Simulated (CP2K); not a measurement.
# PM3 run of C3H11AlO (SMILES C[Al-](C)(C)[OH2+]), part 2 of 2

CP2K 2026.2. The steps go on from the part before.

### Step 3. The distorted shape

Input file calc.inp:

```
&GLOBAL
 PROJECT_NAME calc
 RUN_TYPE ENERGY
 PRINT_LEVEL MEDIUM
&END GLOBAL

&FORCE_EVAL
 METHOD QUICKSTEP
 &DFT
  &QS
   METHOD PM3
   EPS_DEFAULT 1.0E-10
   &SE
    &COULOMB
     CUTOFF [angstrom] 50
     RC_RANGE [angstrom] 0
    &END COULOMB
    &EXCHANGE
     CUTOFF [angstrom] 50
     RC_RANGE [angstrom] 0
    &END EXCHANGE
   &END SE
  &END QS
  ! no periodic images
  &POISSON
   PERIODIC NONE
   POISSON_SOLVER ANALYTIC
  &END POISSON
  &SCF
   SCF_GUESS ATOMIC
   EPS_SCF 1.0E-07
   MAX_SCF 150
   ADDED_MOS 2
   &DIAGONALIZATION
    ALGORITHM STANDARD
   &END DIAGONALIZATION
   &MIXING
    METHOD DIRECT_P_MIXING
    ALPHA 0.4
   &END MIXING
  &END SCF
  ! extra output
  &PRINT
   &MOMENTS
    PERIODIC F
    REFERENCE COM
    MAX_MOMENT 1
   &END MOMENTS
   &MO ON
    ENERGIES T
    OCCUPATION_NUMBERS T
    NDIGITS 6
    &EACH
     QS_SCF 0
    &END EACH
    ADD_LAST NUMERIC
   &END MO
   &HIRSHFELD OFF
   &END HIRSHFELD
  &END PRINT
 &END DFT
 ! structure
 &SUBSYS
  &CELL
   ABC 14.7 14.5 14.7
   PERIODIC NONE
  &END CELL
  &COORD
   UNIT bohr
   C     -0.8218759     1.1342949    -3.6087627
   Al     0.5454543    -0.4977482    -0.5339327
   C      3.5942440     1.0043951     1.0270945
   C     -0.0145282    -4.1460723    -0.1028672
   O     -2.3966263     1.2824248     2.3198089
   H     -0.7231755     3.2034883    -3.5597054
   H      0.2532460     0.5513711    -5.2803200
   H     -2.7895154     0.6098770    -3.9961755
   H      3.8675362     0.4176918     2.9963403
   H      3.6100610     3.0759885     0.9827804
   H      5.2999108     0.3991536     0.0200972
   H      0.3523621    -4.7773920     1.8334595
   H      1.2418751    -5.2431151    -1.3308302
   H     -1.9476425    -4.7096454    -0.5804199
   H     -1.5284861     2.3090752     3.5481120
   H     -3.5543292     2.3677890     1.4265543
  &END COORD
  &TOPOLOGY
   &CENTER_COORDINATES
   &END CENTER_COORDINATES
  &END TOPOLOGY
 &END SUBSYS
&END FORCE_EVAL
```

Started as:

```
$ OMP_NUM_THREADS=1 cp2k.psmp calc.inp > calc.out
```

Log:

```text
CP2K| version string:                                       CP2K version 2026.2
 CP2K| Input file name                                                  calc.inp

 GLOBAL| Basis set file name                                           BASIS_SET
 GLOBAL| Potential file name                                           POTENTIAL
 GLOBAL| Coordinate file name                                      __STD_INPUT__
 GLOBAL| Method name                                                        CP2K
 GLOBAL| Project name                                                       calc
 GLOBAL| Run type                                                         ENERGY
 GLOBAL| FFT library                                                       FFTW3
 GLOBAL| Diagonalization library                                       ScaLAPACK
 GLOBAL| Global print level                                               MEDIUM
 GLOBAL| Total number of message passing processes                             1
 GLOBAL| Number of threads for this process                                    1
 GLOBAL| CPU model name                     Intel(R) Xeon(R) Processor @ 2.70GHz

 CELL| Volume [angstrom^3]:                                          3133.305000
 CELL| Vector a [angstrom]:      14.700     0.000     0.000   |a| =    14.700000
 CELL| Vector b [angstrom]:       0.000    14.500     0.000   |b| =    14.500000
 CELL| Vector c [angstrom]:       0.000     0.000    14.700   |c| =    14.700000
 CELL| Angle (b,c), alpha [degree]:                                    90.000000
 CELL| Angle (a,c), beta  [degree]:                                    90.000000
 CELL| Angle (a,b), gamma [degree]:                                    90.000000
 CELL| Numerically orthorhombic:                                             YES
 CELL| Periodicity                                                          NONE

 GENERATE|  Preliminary Number of Bonds generated:                             0
 GENERATE|  Achieved consistency in connectivity generation.

                                   2008 - 2015

 SEMIEMPIRICAL|                             Coulomb Integral cutoff/taper values
 SEMIEMPIRICAL| Cutoff [a.u.]                                             94.486
 SEMIEMPIRICAL| Taper  [a.u.]                                             94.486
 SEMIEMPIRICAL| Range  [a.u.]                                              0.000

 SEMIEMPIRICAL|                            Exchange Integral cutoff/taper values
 SEMIEMPIRICAL| Cutoff [a.u.]                                             94.486
 SEMIEMPIRICAL| Taper  [a.u.]                                             94.486
 SEMIEMPIRICAL| Range  [a.u.]                                              0.000

 ATOMIC KIND INFORMATION

  1. Atomic kind: C                                     Number of atoms:       3

     Orbital Basis Set                                             Carbon_STO-6G

       Number of orbital shell sets:                                           2
       Number of orbital shells:                                               2
       Number of primitive Cartesian functions:                               12
       Number of Cartesian basis functions:                                    4
       Number of spherical basis functions:                                    4
       Norm type:                                                              2

     AE Potential information for                                         Carbon
       Gaussian exponent of the core charge distribution:               3.373250
       Electronic configuration (s p d ...):                       2   2   0   0

  2. Atomic kind: Al                                    Number of atoms:       1

     Orbital Basis Set                                          Aluminium_STO-6G

       Number of orbital shell sets:                                           2
       Number of orbital shells:                                               2
       Number of primitive Cartesian functions:                               12
       Number of Cartesian basis functions:                                    4
       Number of spherical basis functions:                                    4
       Norm type:                                                              2

     AE Potential information for                                      Aluminium
       Gaussian exponent of the core charge distribution:               1.436369
       Electronic configuration (s p d ...):                       2   1   0   0

  3. Atomic kind: O                                     Number of atoms:       1

     Orbital Basis Set                                             Oxygen_STO-6G

       Number of orbital shell sets:                                           2
       Number of orbital shells:                                               2
       Number of primitive Cartesian functions:                               12
       Number of Cartesian basis functions:                                    4
       Number of spherical basis functions:                                    4
       Norm type:                                                              2

     AE Potential information for                                         Oxygen
       Gaussian exponent of the core charge distribution:               3.753049
       Electronic configuration (s p d ...):                       2   4   0   0

  4. Atomic kind: H                                     Number of atoms:      11

     Orbital Basis Set                                           Hydrogen_STO-6G

       Number of orbital shell sets:                                           1
       Number of orbital shells:                                               1
       Number of primitive Cartesian functions:                                6
       Number of Cartesian basis functions:                                    1
       Number of spherical basis functions:                                    1
       Norm type:                                                              2

     AE Potential information for                                       Hydrogen
       Gaussian exponent of the core charge distribution:              12.500000
       Electronic configuration (s p d ...):                       1   0   0   0

 MOLECULE KIND INFORMATION

 All atoms are their own molecule, skipping detailed information

 TOTAL NUMBERS AND MAXIMUM NUMBERS

  Total number of            - Atomic kinds:                                   4
                             - Atoms:                                         16
                             - Shell sets:                                    21
                             - Shells:                                        21
                             - Primitive Cartesian functions:                126
                             - Cartesian basis functions:                     31
                             - Spherical basis functions:                     31

  Maximum angular momentum of the orbital basis functions:                     1

 MODULE QUICKSTEP: ATOMIC COORDINATES IN ANGSTROM

   Atom Kind Element         X             Y             Z       Z(eff)     Mass
      1    1 C     6      6.453221      8.389905      5.898648   4.0000  12.0107
      2    2 Al   13      7.176781      7.526265      7.525777   3.0000  26.9815
      3    1 C     6      8.790131      8.321165      8.351837   4.0000  12.0107
      4    1 C     6      6.880451      5.595655      7.753888   4.0000  12.0107
      5    3 O     8      5.619899      8.468292      9.035912   6.0000  15.9994
      6    4 H     1      6.505451      9.484875      5.924608   1.0000   1.0079
      7    4 H     1      7.022151      8.081435      5.014097   1.0000   1.0079
      8    4 H     1      5.411991      8.112395      5.693638   1.0000   1.0079
      9    4 H     1      8.934751      8.010695      9.393917   1.0000   1.0079
     10    4 H     1      8.798501      9.417405      8.328387   1.0000   1.0079
     11    4 H     1      9.692731      8.000885      7.818957   1.0000   1.0079
     12    4 H     1      7.074601      5.261575      8.778547   1.0000   1.0079
     13    4 H     1      7.545311      5.015125      7.104077   1.0000   1.0079
     14    4 H     1      5.857491      5.297425      7.501178   1.0000   1.0079
     15    4 H     1      6.079299      9.011572      9.685903   1.0000   1.0079
     16    4 H     1      5.007269      9.042642      8.563223   1.0000   1.0079

 SCF PARAMETERS         Density guess:                                    ATOMIC
                        --------------------------------------------------------
                        max_scf:                                             150
                        max_scf_history:                                       0
                        max_diis:                                              4
                        --------------------------------------------------------
                        eps_scf:                                        1.00E-07
                        eps_scf_history:                                0.00E+00
                        eps_diis:                                       1.00E-01
                        eps_eigval:                                     1.00E-05
                        --------------------------------------------------------
                        level_shift [a.u.]:                             0.000000
                        added MOs                                         2    0
                        --------------------------------------------------------
                        Mixing method:                           DIRECT_P_MIXING
                        --------------------------------------------------------
                        No outer SCF

 PW_GRID| Information for grid number                                          1
 PW_GRID| Cutoff [a.u.]                                                      1.0
 PW_GRID| spherical cutoff:                                                   NO
 PW_GRID|   Bounds   1             -7       7                Points:          15
 PW_GRID|   Bounds   2             -7       7                Points:          15
 PW_GRID|   Bounds   3             -7       7                Points:          15
 PW_GRID| Volume element (a.u.^3)   6.265         Volume (a.u.^3)     21144.5905
 PW_GRID| Grid span                                                    FULLSPACE

 POISSON| Solver                                                        ANALYTIC
 POISSON| Periodicity                                                       NONE

 Extrapolation method: initial_guess

 Number of electrons:                                                         32
 Number of occupied orbitals:                                                 16
 Number of molecular orbitals:                                                18

 Number of orbital functions:                                                 31
 Number of independent orbital functions:                                     31

 SCF WAVEFUNCTION OPTIMIZATION

  Step     Update method      Time    Convergence         Total energy    Change
  ------------------------------------------------------------------------------
     1 P_Mix/Diag. 0.40E+00    0.0     0.88977720       -23.4540530586 -2.35E+01
     2 P_Mix/Diag. 0.40E+00    0.0     0.52394125       -26.1903962104 -2.74E+00
     3 P_Mix/Diag. 0.40E+00    0.0     0.31036628       -28.2454064648 -2.06E+00
     4 P_Mix/Diag. 0.40E+00    0.0     0.18420871       -29.6385995092 -1.39E+00
     5 P_Mix/Diag. 0.40E+00    0.0     0.11453305       -30.5357160935 -8.97E-01
     6 P_Mix/Diag. 0.40E+00    0.0     0.07502070       -31.0974317732 -5.62E-01
     7 DIIS/Diag.  0.59E-02    0.0     0.06025006       -31.4435713636 -3.46E-01
     8 DIIS/Diag.  0.73E-03    0.0     0.00261817       -31.9787151673 -5.35E-01
     9 DIIS/Diag.  0.82E-03    0.0     0.00374377       -31.9787036285  1.15E-05
    10 DIIS/Diag.  0.15E-02    0.0     0.00805193       -31.9786596504  4.40E-05
    11 DIIS/Diag.  0.11E-02    0.0     0.00319137       -31.9787117044 -5.21E-05
    12 DIIS/Diag.  0.13E-03    0.0     0.00058591       -31.9787255967 -1.39E-05
    13 DIIS/Diag.  0.86E-04    0.0     0.00076101       -31.9787259304 -3.34E-07
    14 DIIS/Diag.  0.33E-04    0.0     0.00032551       -31.9787261213 -1.91E-07
    15 DIIS/Diag.  0.55E-05    0.0     0.00004460       -31.9787261467 -2.54E-08
    16 DIIS/Diag.  0.15E-05    0.0     0.00001368       -31.9787261480 -1.27E-09
    17 DIIS/Diag.  0.80E-06    0.0     0.00000203       -31.9787261481 -9.00E-11
    18 DIIS/Diag.  0.25E-06    0.0     0.00000073       -31.9787261481 -7.24E-12
    19 DIIS/Diag.  0.50E-07    0.0     0.00000019       -31.9787261481 -3.84E-13
    20 DIIS/Diag.  0.39E-07    0.0     0.00000010       -31.9787261481 -9.95E-14
    21 DIIS/Diag.  0.32E-07    0.0     0.00000008       -31.9787261481 -7.82E-14

  *** SCF run converged in    21 steps ***

  Core-core repulsion energy [eV]:                           2207.20896059269899
  Core Hamiltonian energy [eV]:                             -1322.53782368012548
  Two-electron integral energy [eV]:                        -3509.71305874222389
  Electronic energy [eV]:                                   -3077.39435305123789

  Total energy [eV]:                                         -870.18539245853833

  Atomic reference energy [eV]:                               866.81738009246078
  Heat of formation [kcal/mol]:                               -77.66821641999476

 MO| EIGENVALUES AND OCCUPATION NUMBERS
 MO|
 MO|  Index      Eigenvalue [a.u.]        Eigenvalue [eV]             Occupation
 MO|      1              -1.413525             -38.463980               2.000000
 MO|      2              -1.038510             -28.259302               2.000000
 MO|      3              -1.016930             -27.672062               2.000000
 MO|      4              -1.011783             -27.532014               2.000000
 MO|      5              -0.693576             -18.873153               2.000000
 MO|      6              -0.597280             -16.252803               2.000000
 MO|      7              -0.525218             -14.291909               2.000000
 MO|      8              -0.488706             -13.298368               2.000000
 MO|      9              -0.485114             -13.200633               2.000000
 MO|     10              -0.482424             -13.127414               2.000000
 MO|     11              -0.466683             -12.699096               2.000000
 MO|     12              -0.463833             -12.621543               2.000000
 MO|     13              -0.463349             -12.608359               2.000000
 MO|     14              -0.392981             -10.693557               2.000000
 MO|     15              -0.362566              -9.865909               2.000000
 MO|     16              -0.359951              -9.794769               2.000000
 MO|     17              -0.029759              -0.809778               0.000000
 MO|     18               0.047997               1.306074               0.000000
 MO| Sum:                                                              32.000000
 MO| E(Fermi):           -0.359951 a.u.         -9.794769 eV
 MO| Band gap:            0.330192 a.u.          8.984990 eV

 POPULATION ANALYSIS

  # Atom   Element   Kind        Atomic population                    Net charge
       1      C         1                 4.327101                     -0.327101
       3      C         1                 4.327130                     -0.327130
       4      C         1                 4.306842                     -0.306842
       2      Al        2                 2.504497                      0.495503
       5      O         3                 6.273872                     -0.273872
       6      H         4                 0.973190                      0.026810
       7      H         4                 0.954372                      0.045628
       8      H         4                 0.968416                      0.031584
       9      H         4                 0.968443                      0.031557
      10      H         4                 0.973171                      0.026829
      11      H         4                 0.954364                      0.045636
      12      H         4                 0.966084                      0.033916
      13      H         4                 0.957358                      0.042642
      14      H         4                 0.966084                      0.033916
      15      H         4                 0.789534                      0.210466
      16      H         4                 0.789541                      0.210459
 # Total charge                          32.000000                     -0.000000

 SE_DIPOLE| Dipole type                                             non-periodic
 SE_DIPOLE| Moment [a.u.]           0.67455055      -0.95600512      -0.66949181
 SE_DIPOLE| Moment [Debye]          1.71453631      -2.42992241      -1.70167827
 SE_DIPOLE| Derivative [a.u.]       0.00000000       0.00000000       0.00000000

 ENERGY| Total FORCE_EVAL ( QS ) energy [hartree]            -31.978726148059401

 MEMORY| Estimated peak process memory [MiB]                                 187

 -------------------------------------------------------------------------------
 ----                             MULTIGRID INFO                            ----
 -------------------------------------------------------------------------------
 total grid count     :          1806              cutoff [a.u.]            1.00

 -------------------------------------------------------------------------------
 -                                                                             -
 -                                T I M I N G                                  -
 -                                                                             -
 -------------------------------------------------------------------------------
 SUBROUTINE                       CALLS  ASD         SELF TIME        TOTAL TIME
                                MAXIMUM       AVERAGE  MAXIMUM  AVERAGE  MAXIMUM
 CP2K                                 1  1.0    0.008    0.008    0.152    0.152
 qs_energies                          1  2.0    0.000    0.000    0.131    0.131
 scf_env_do_scf                       1  3.0    0.000    0.000    0.126    0.126
 scf_env_do_scf_inner_loop           21  4.0    0.003    0.003    0.126    0.126
 qs_scf_new_mos                      21  5.0    0.001    0.001    0.092    0.092
 calculate_dm_sparse                 21  6.0    0.000    0.000    0.049    0.049
 cp_dbcsr_plus_fm_fm_t               21  7.0    0.001    0.001    0.048    0.048
 dbcsr_multiply_generic              21  8.0    0.002    0.002    0.035    0.035
 qs_ks_update_qs_env                 21  5.0    0.000    0.000    0.025    0.025
 rebuild_ks_matrix                   21  6.0    0.000    0.000    0.024    0.024
 build_se_fock_matrix                21  7.0    0.001    0.001    0.024    0.024
 make_m2s                            42  9.0    0.001    0.001    0.019    0.019
 eigensolver_simple                  21  6.0    0.001    0.001    0.018    0.018
 build_fock_matrix_coulomb           21  8.0    0.007    0.007    0.017    0.017
 dbcsr_complete_redistribute         63  8.3    0.007    0.007    0.017    0.017
 -------------------------------------------------------------------------------

 -------------------------------------------------------------------------------
```

Run time: 4.2 s. Hardware: 1 thread of Intel Xeon at 2.70GHz, shared host; peak memory 0.29 GiB.

### Step 4. Summary of results

The summary covers parts 1 to 2.

Level: PM3.

```
                                                          quantity           value
                                         first shape: total energy    -31.98521 Eh
                                        first shape: dipole moment          3.80 D
                                          first shape: HOMO energy        -9.76 eV
                                          first shape: LUMO energy        -0.47 eV
                                        first shape: HOMO–LUMO gap         9.29 eV
                                    first shape: heat of formation  -81.7 kcal/mol
                                     distorted shape: total energy    -31.97873 Eh
                                    distorted shape: dipole moment          3.43 D
                                      distorted shape: HOMO energy        -9.79 eV
                                      distorted shape: LUMO energy        -0.81 eV
                                    distorted shape: HOMO–LUMO gap         8.98 eV
                                distorted shape: heat of formation  -77.7 kcal/mol
energy change with the Al2–O5 bond stretched from 2.056 to 2.365 Å        0.177 eV
```

What this shows: With the Al2–O5 bond stretched from 2.056 to 2.365 Å the energy rises by 0.18 eV (4.1 kcal/mol). The first shape isn't relaxed at this level, so the change isn't measured from a minimum.
